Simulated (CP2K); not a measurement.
# GFN2-xTB run of [MoBrO3]− (SMILES [O]=[Mo-](=[O])(=[O])[Br])

Aim: the vertical electron affinity of [MoBrO3]− at GFN2-xTB, from 2 runs. 

The results are computed with CP2K 2026.2.

1 further run of the same task is left out (set aside as unsound or not needed).

### Step 1. Starting point

[MoBrO3]− has 5 atoms, charge -1, and is taken as a singlet. SMILES: `[O]=[Mo-](=[O])(=[O])[Br]`. The shape comes from GFN2-xTB, which is rough for such elements, and wasn't checked as a minimum.

Bond lengths: Mo1–O2 1.652 Å, Mo1–O3 1.652 Å, Mo1–O4 1.652 Å, Mo1–Br5 2.409 Å. Angles: O2–Mo1–O3 115.1°, O2–Mo1–O4 115.1°, O2–Mo1–Br5 102.9°, O3–Mo1–O4 115.1°, O3–Mo1–Br5 102.9°, O4–Mo1–Br5 103.0°.

### Step 2. Energy and forces at GFN2-xTB

Input file molecule.pdb:

```
HETATM    1 Mo   MOL A   1       0.121   0.212   0.088  1.00  0.00          MO
HETATM    2 O    MOL A   1       0.037   0.033   1.728  1.00  0.00           O
HETATM    3 O    MOL A   1       1.635   0.065  -0.557  1.00  0.00           O
HETATM    4 O    MOL A   1      -0.788   1.445  -0.531  1.00  0.00           O
HETATM    5 Br   MOL A   1      -1.005  -1.755  -0.727  1.00  0.00          BR
END
```

Input file run.inp:

```
&GLOBAL
   PROJECT_NAME run
   RUN_TYPE ENERGY_FORCE
   PRINT_LEVEL MEDIUM
&END GLOBAL

&FORCE_EVAL
   METHOD Quickstep
   &DFT
      CHARGE -1
      MULTIPLICITY 1
      &QS
         METHOD XTB
         EPS_DEFAULT 1.0E-10
         &XTB
            GFN_TYPE TBLITE
            &TBLITE
               METHOD GFN2
            &END TBLITE
            CHECK_ATOMIC_CHARGES F
         &END XTB
      &END QS
      &POISSON
         PERIODIC NONE
         POISSON_SOLVER ANALYTIC
      &END POISSON
      &SCF
         SCF_GUESS ATOMIC
         EPS_SCF 1.0E-07
         MAX_SCF 150
         ADDED_MOS 4
         &DIAGONALIZATION
            ALGORITHM STANDARD
         &END DIAGONALIZATION
         &MIXING
            METHOD DIRECT_P_MIXING
            ALPHA 0.4
         &END MIXING
         &SMEAR ON
            METHOD FERMI_DIRAC
            ELECTRONIC_TEMPERATURE [K] 300
         &END SMEAR
      &END SCF
      &PRINT
         &MOMENTS
            PERIODIC F
            REFERENCE COM
            MAX_MOMENT 1
         &END MOMENTS
         &MO ON
            ENERGIES T
            OCCUPATION_NUMBERS T
            NDIGITS 6
            &EACH
               QS_SCF 0
            &END EACH
            ADD_LAST NUMERIC
         &END MO
         &HIRSHFELD OFF
         &END HIRSHFELD
      &END PRINT
   &END DFT
   &SUBSYS
      &CELL
         ABC [angstrom] 12.6 13.2 12.5
         PERIODIC NONE
      &END CELL
      &TOPOLOGY
         COORD_FILE_NAME molecule.pdb
         COORD_FILE_FORMAT PDB
         CONN_FILE_FORMAT OFF
         &CENTER_COORDINATES
         &END CENTER_COORDINATES
      &END TOPOLOGY
   &END SUBSYS
   &PRINT
      &FORCES ON
      &END FORCES
   &END PRINT
&END FORCE_EVAL
```

Run with:

```bash
$ OMP_NUM_THREADS=1 cp2k.psmp run.inp > run.out
```

The log of the run:

```text
CP2K| version string:                                       CP2K version 2026.2
 CP2K| Input file name                                                   run.inp

 GLOBAL| Basis set file name                                           BASIS_SET
 GLOBAL| Potential file name                                           POTENTIAL
 GLOBAL| Coordinate file name                                       molecule.pdb
 GLOBAL| Method name                                                        CP2K
 GLOBAL| Project name                                                        run
 GLOBAL| Run type                                                   ENERGY_FORCE
 GLOBAL| FFT library                                                       FFTW3
 GLOBAL| Diagonalization library                                       ScaLAPACK
 GLOBAL| Global print level                                               MEDIUM
 GLOBAL| Total number of message passing processes                             1
 GLOBAL| Number of threads for this process                                    1
 GLOBAL| CPU model name                                                  UNKNOWN

 CELL| Volume [angstrom^3]:                                          2079.000000
 CELL| Vector a [angstrom]:      12.600     0.000     0.000   |a| =    12.600000
 CELL| Vector b [angstrom]:       0.000    13.200     0.000   |b| =    13.200000
 CELL| Vector c [angstrom]:       0.000     0.000    12.500   |c| =    12.500000
 CELL| Angle (b,c), alpha [degree]:                                    90.000000
 CELL| Angle (a,c), beta  [degree]:                                    90.000000
 CELL| Angle (a,b), gamma [degree]:                                    90.000000
 CELL| Numerically orthorhombic:                                             YES
 CELL| Periodicity                                                          NONE

                  #####   #####        #     #   #     #       #
                 #     # #     #      #    ##### #     #   # #####  ####
                 #     # #           #       #   ###   #       #   #    #
                 #     #  #####     #        #   #  #  #   #   #   ######
                 #   # #       #   #         #   #   # #   #   #   #
                 #    #  #     #  #          #   #  #  # # #   #    #   #
                  #### #  #####  #           #   ###   ##  #   #     ###

                                   GFN2-xTB
                                 Version 0.0

 xTB| Parameter file                                             xTB1_parameters
 xTB| Basis expansion STO-NG                                                   6
 xTB| Basis expansion STO-NG for Hydrogen                                      4
 xTB| Repulsive pair potential accuracy                               0.1000E-09
 xTB| Repulsive enhancement factor                                      0.000000
 xTB| Halogen interaction potential                                            T
 xTB| Halogen interaction potential cutoff radius                         20.000
 xTB| Nonbonded interactions                                                   F
 xTB| vdW potential type:                                              DFTD3(BJ)
 xTB| D3 Dispersion: Parameter                                         dftd3.dat
 xTB| Huckel constants ks kp kd                        1.850     2.250     2.000
 xTB| Huckel constants ksp k2sh                                  2.080     2.850
 xTB| Mataga-Nishimoto exponent                                            2.000
 xTB| Repulsion potential exponent                                         1.500
 xTB| Coordination number scaling kcn(s) kcn(p) kc     0.006    -0.003    -0.005
 xTB| Electronegativity scaling                                           -0.007
 xTB| Halogen potential scaling kxr kx2                          1.300     0.440
 xTB| SCC mixer:                                                       AUTO
 xTB| tblite accuracy:                                                 1.000E+00
 xTB| tblite SCC mixer damping:                                            0.400
 xTB| tblite SCC mixer iterations:                                           250
 xTB| tblite SCC mixer memory:                                               250
 xTB| tblite SCC mixer solver:                                         GVD
 xTB| tblite SCC mixer omega0:                                         1.000E-02
 xTB| tblite SCC mixer min weight:                                     1.000E+00
 xTB| tblite SCC mixer max weight:                                     1.000E+05
 xTB| tblite SCC mixer weight factor:                                  1.000E-02

 ATOMIC KIND INFORMATION

  1. Atomic kind: MO                                    Number of atoms:       1

     Orbital Basis Set                                                 MO_STO-4G

       Number of orbital shell sets:                                           3
       Number of orbital shells:                                               3
       Number of primitive Cartesian functions:                               11
       Number of Cartesian basis functions:                                   10
       Number of spherical basis functions:                                    9
       Norm type:                                                              3

     AE Potential information for                                     Molybdenum
       Gaussian exponent of the core charge distribution:               1.183432
       Electronic configuration (s p d ...):                       1   0   5   0

  2. Atomic kind: O                                     Number of atoms:       3

[... 99 lines left out ...]
  Step     Update method      Time    Convergence         Total energy    Change
[... 27 lines left out ...]
  *** SCF run converged in    25 steps ***

  Core Hamiltonian energy:                                    -19.02983889431263
  Repulsive potential energy:                                   0.07423152882976
  Electrostatic energy:                                         0.23691903641677
  Self-consistent dispersion energy:                           -0.00532480836381
  Non-self consistent dispersion energy:                        0.00000087239649
  Correction for halogen bonding:                               0.00000000000000
  Electronic entropic energy:                                  -0.00000000000000
  Fermi energy:                                                -0.09943460858741

  Total energy:                                               -18.72401226503342
  Total energy (extrapolated to T->0):                        -18.72401226503342

 MULLIKEN POPULATION ANALYSIS

  # Atom   Element   Kind        Atomic population                    Net charge
       1     MO         1                 4.756765                      1.243235
       2     O          2                 6.684738                     -0.684738
       3     O          2                 6.684723                     -0.684723
       4     O          2                 6.684807                     -0.684807
       5     BR         3                 7.188966                     -0.188966
 # Total charge                          32.000000                     -1.000000

 TB_DIPOLE| Dipole type                                             non-periodic
 TB_DIPOLE| Ref. Point [Bohr]      10.84953806      11.96146423      10.53233487
 TB_DIPOLE| Moment [a.u.]          -0.96103641      -1.67564642      -0.69437740
 TB_DIPOLE| Moment [Debye]         -2.44271068      -4.25906797      -1.76493114
 TB_DIPOLE| Derivative [a.u.]       0.00000000       0.00000000       0.00000000

 MO| EIGENVALUES AND OCCUPATION NUMBERS
 MO|
 MO|  Index      Eigenvalue [a.u.]        Eigenvalue [eV]             Occupation
 MO|      1              -0.740984             -20.163200               2.000000
 MO|      2              -0.506889             -13.793138               2.000000
 MO|      3              -0.495551             -13.484635               2.000000
[... 26 lines of this table left out ...]
 MO|     30               1.133086              30.832833               0.000000
 MO| Sum:                                                              32.000000
 MO| E(Fermi):           -0.099435 a.u.         -2.705753 eV
 MO| Band gap:            0.171496 a.u.          4.666645 eV

 ENERGY| Total FORCE_EVAL ( QS ) energy [hartree]            -18.724012265033419

 FORCES| Atomic forces [hartree/bohr]
 FORCES|   Atom     x               y               z               |f|
 FORCES|      1  1.22965794E-03  2.00010294E-03  5.97434277E-04   2.42268408E-03
 FORCES|      2 -3.99383054E-04 -7.12543953E-04  2.27634510E-03   2.41846496E-03
 FORCES|      3  1.78918417E-03 -6.58884657E-04 -1.05912581E-03   2.18106773E-03
 FORCES|      4 -1.54196955E-03  1.18185802E-03 -1.03663349E-03   2.20205982E-03
 FORCES|      5 -1.07748950E-03 -1.81053235E-03 -7.78020081E-04   2.24595776E-03
 FORCES| Sum    -5.09575021E-17  7.41594286E-17  2.11419424E-17
 FORCES| Total atomic force                                       9.24298090E-17

 MEMORY| Estimated peak process memory [MiB]                                 139

 -------------------------------------------------------------------------------
 ----                             MULTIGRID INFO                            ----
 -------------------------------------------------------------------------------
 total grid count     :           930              cutoff [a.u.]            1.00

 -------------------------------------------------------------------------------
 -                                                                             -
 -                                T I M I N G                                  -
 -                                                                             -
 -------------------------------------------------------------------------------
 SUBROUTINE                       CALLS  ASD         SELF TIME        TOTAL TIME
                                MAXIMUM       AVERAGE  MAXIMUM  AVERAGE  MAXIMUM
 CP2K                                 1  1.0    0.005    0.005    0.092    0.092
 qs_forces                            1  2.0    0.000    0.000    0.078    0.078
 qs_energies                          1  3.0    0.000    0.000    0.074    0.074
 scf_env_do_scf                       1  4.0    0.000    0.000    0.068    0.068
 scf_env_do_scf_inner_loop           25  5.0    0.007    0.007    0.068    0.068
 qs_scf_new_mos                      25  6.0    0.000    0.000    0.048    0.048
 cp_dbcsr_plus_fm_fm_t               27  7.9    0.001    0.001    0.027    0.027
 calculate_dm_sparse                 26  7.0    0.000    0.000    0.026    0.026
 dbcsr_multiply_generic              27  8.9    0.001    0.001    0.020    0.020
 make_m2s                            54  9.9    0.001    0.001    0.010    0.010
 copy_dbcsr_to_fm                    51  7.4    0.001    0.001    0.009    0.009
 rebuild_ks_matrix                   26  6.9    0.000    0.000    0.009    0.009
 build_tblite_ks_matrix              26  7.9    0.008    0.008    0.009    0.009
 qs_ks_update_qs_env                 25  6.0    0.000    0.000    0.008    0.008
 qs_diis_b_step                      24  7.0    0.000    0.000    0.008    0.008
 -------------------------------------------------------------------------------

 -------------------------------------------------------------------------------
```

Run time: 0.51 s. Hardware: 1 thread of Arm Neoverse N1, shared host; peak memory 0.14 GiB.

[end of part 1 of 2]
